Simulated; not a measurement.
# A P vacancy in chalcopyrite MgSiP2, 63 atoms, charge +3, part 2 of 2

PAW. The steps go on from the part before.

## (5) HSE06 single point

The input, in.yaml:

```yaml
crystal:
  lattice:
    - [11.465904, -0.000070, -0.000014]
    - [-0.000070, 11.465904, -0.000014]
    - [-0.000012, -0.000012, 10.082218]
  atoms:
    - { symbol: Mg, position: [0.999859, 0.000088, 0.992843] }
    - { symbol: Mg, position: [0.993315, 0.497580, 0.997097] }
    - { symbol: Mg, position: [0.501279, 0.995970, 0.005578] }
    - { symbol: Mg, position: [0.501963, 0.502434, 0.005475] }
    - { symbol: Mg, position: [0.005446, 0.241426, 0.246938] }
    - { symbol: Mg, position: [0.007679, 0.755655, 0.236955] }
    - { symbol: Mg, position: [0.479229, 0.231129, 0.229142] }
    - { symbol: Mg, position: [0.502584, 0.746785, 0.267544] }
    - { symbol: Mg, position: [0.249866, 0.995551, 0.751092] }
    - { symbol: Mg, position: [0.244517, 0.498747, 0.762814] }
    - { symbol: Mg, position: [0.752931, 0.008483, 0.737973] }
    - { symbol: Mg, position: [0.744661, 0.497956, 0.738267] }
    - { symbol: Mg, position: [0.239028, 0.241981, 0.497745] }
    - { symbol: Mg, position: [0.244311, 0.745795, 0.498510] }
    - { symbol: Mg, position: [0.761095, 0.249590, 0.502226] }
    - { symbol: Mg, position: [0.749828, 0.752267, 0.495072] }
    - { symbol: Si, position: [0.999815, 0.995953, 0.500984] }
    - { symbol: Si, position: [0.007516, 0.498508, 0.500979] }
    - { symbol: Si, position: [0.503041, 0.006192, 0.497673] }
    - { symbol: Si, position: [0.464103, 0.504604, 0.521842] }
    - { symbol: Si, position: [0.250952, 0.993687, 0.248622] }
    - { symbol: Si, position: [0.241719, 0.495642, 0.245739] }
    - { symbol: Si, position: [0.752532, 0.000948, 0.249741] }
    - { symbol: Si, position: [0.783549, 0.524664, 0.230440] }
    - { symbol: Si, position: [0.250782, 0.245341, 0.998779] }
    - { symbol: Si, position: [0.251649, 0.748556, 0.001200] }
    - { symbol: Si, position: [0.745136, 0.253318, 0.995362] }
    - { symbol: Si, position: [0.752484, 0.750293, 0.000029] }
    - { symbol: Si, position: [0.000058, 0.248151, 0.749354] }
    - { symbol: Si, position: [0.999411, 0.747069, 0.751385] }
    - { symbol: Si, position: [0.498476, 0.251036, 0.754078] }
    - { symbol: Si, position: [0.488198, 0.775468, 0.768883] }
    - { symbol: P, position: [0.149553, 0.118344, 0.122052] }
    - { symbol: P, position: [0.144523, 0.619989, 0.115414] }
    - { symbol: P, position: [0.648093, 0.127887, 0.127761] }
    - { symbol: P, position: [0.647536, 0.628090, 0.130316] }
    - { symbol: P, position: [0.101631, 0.118522, 0.629382] }
    - { symbol: P, position: [0.106428, 0.622306, 0.630582] }
    - { symbol: P, position: [0.603403, 0.135920, 0.618111] }
    - { symbol: P, position: [0.351448, 0.377510, 0.119728] }
    - { symbol: P, position: [0.358433, 0.867013, 0.129901] }
    - { symbol: P, position: [0.849986, 0.367102, 0.136392] }
    - { symbol: P, position: [0.854155, 0.877113, 0.121541] }
    - { symbol: P, position: [0.369509, 0.100577, 0.377308] }
    - { symbol: P, position: [0.366737, 0.598616, 0.368539] }
    - { symbol: P, position: [0.877456, 0.102113, 0.374964] }
    - { symbol: P, position: [0.890819, 0.613339, 0.378074] }
    - { symbol: P, position: [0.122460, 0.390910, 0.372277] }
    - { symbol: P, position: [0.125250, 0.894216, 0.375436] }
    - { symbol: P, position: [0.637020, 0.564691, 0.534609] }
    - { symbol: P, position: [0.626501, 0.900887, 0.376352] }
    - { symbol: P, position: [0.121190, 0.349303, 0.880858] }
    - { symbol: P, position: [0.125739, 0.849772, 0.875864] }
    - { symbol: P, position: [0.621144, 0.359797, 0.874675] }
    - { symbol: P, position: [0.634486, 0.858076, 0.868205] }
    - { symbol: P, position: [0.380142, 0.363861, 0.630834] }
    - { symbol: P, position: [0.398908, 0.872525, 0.613646] }
    - { symbol: P, position: [0.900135, 0.377399, 0.626139] }
    - { symbol: P, position: [0.895747, 0.871825, 0.626403] }
    - { symbol: P, position: [0.377947, 0.141290, 0.877150] }
    - { symbol: P, position: [0.380544, 0.646677, 0.874618] }
    - { symbol: P, position: [0.872356, 0.149237, 0.875306] }
    - { symbol: P, position: [0.868342, 0.642824, 0.869951] }
  symmetry: { detect: false }
kpoints:
  mp_grid: { grid: [1, 1, 1], shift: [0.25, 0.25, 0.25] }
hamiltonian:
  xc: hse06
total_charge: 3
scf:
  occupations: { method: fermi_dirac, width: 0.01 }
output:
  forces: true
  eigenvalues: true
  populations: true
  charged_corrections: { epsilon: 10 }
  eigenstates: { kpoints: [[0.25, 0.25, 0.25]], e_range: [-6.0, 6.0], localisation: true }
```

Run with:

```bash
dft run in.yaml --threads 8 --pin off --max-ram 118750MiB --runs-dir r --events-out ev --progress --plain --backend cuda --devices 0, --max-vram 170GiB
```

From the report of the run (the log itself wasn't saved):

| item | value |
| --- | --- |
| plane waves | 25889 |
| k points | 1 |
| bands | 251 |
| electrons | 376 |
| SCF iterations | 23 |
| outer exchange loops | 3 |
| free energy (eV) | -64450.4370 |
| E at zero smearing (eV) | -64450.4370 |
| Fermi energy (eV) | 5.523 |
| largest force (eV/Å) | 0.310 on atom 50 |
| monopole term (eV) | 1.664 |

Wall time 14 s (1 × NVIDIA GB200 with 8 threads of Arm Neoverse-V2, shared host); peak host memory 3.6 GiB.

At the single k point (¼, ¼, ¼) the filled levels end at 4.651 eV and the empty ones begin at 6.395 eV, a spacing of 1.74 eV.

The states next to the gap (eigenstates.tsv), from the top filled level:

| level (eV) | spin | filling | atoms sharing it | main element | its share | largest atom |
| --- | --- | --- | --- | --- | --- | --- |
| -0.39 | both | 2.00 | 28.1 | P | 0.75 | P33 (0.10) |
| -0.34 | both | 2.00 | 33.4 | P | 0.76 | – |
| -0.30 | both | 2.00 | 38.4 | P | 0.75 | – |
| -0.25 | both | 2.00 | 35.8 | P | 0.76 | – |
| -0.21 | both | 2.00 | 26.3 | P | 0.75 | P38 (0.11) |
| -0.14 | both | 2.00 | 27.1 | P | 0.76 | P37 (0.11) |
| 0.00 | both | 2.00 | 13.0 | P | 0.76 | P50 (0.20) |
| 1.74 | both | 0.00 | 11.4 | Si | 0.48 | Si24 (0.21) |

## (6) Summary of results

What follows sums up all 2 parts.

| level | time | top filled to lowest empty (eV) |
| --- | --- | --- |
| PBEsol, relaxation | 4.2 s (GPU) | 1.16 |
| HSE06 | 14 s (GPU) | 1.82 |
| HSE06, at the band's top | 14 s (GPU) | 1.74 |

```
                   quantity                             value
                 relaxation  7 recorded steps, 1.64 eV gained
              largest shift                     0.62 Å (Si20)
barrier forwards, backwards                     1.33, 1.33 eV
                       jump                       P by 3.66 Å
            band iterations                                 7
    top less start by HSE06                           1.51 eV
```

**Reading.** Relaxation gains 1.64 eV, with shifts up to 0.62 Å (Si20). The PBEsol barrier is 1.33 eV forwards and 1.33 eV back, about 51 times kT at 300 K, without charge corrections. The cell's size and k points aren't converged for it. The top is a first-order saddle. On the same two geometries HSE06 gives 1.51 eV. At the same k points, PBEsol gives a spacing 0.67 eV smaller than the 1.82 eV of HSE06. In a defect cell this spacing can involve defect levels, so it need not be the gap.
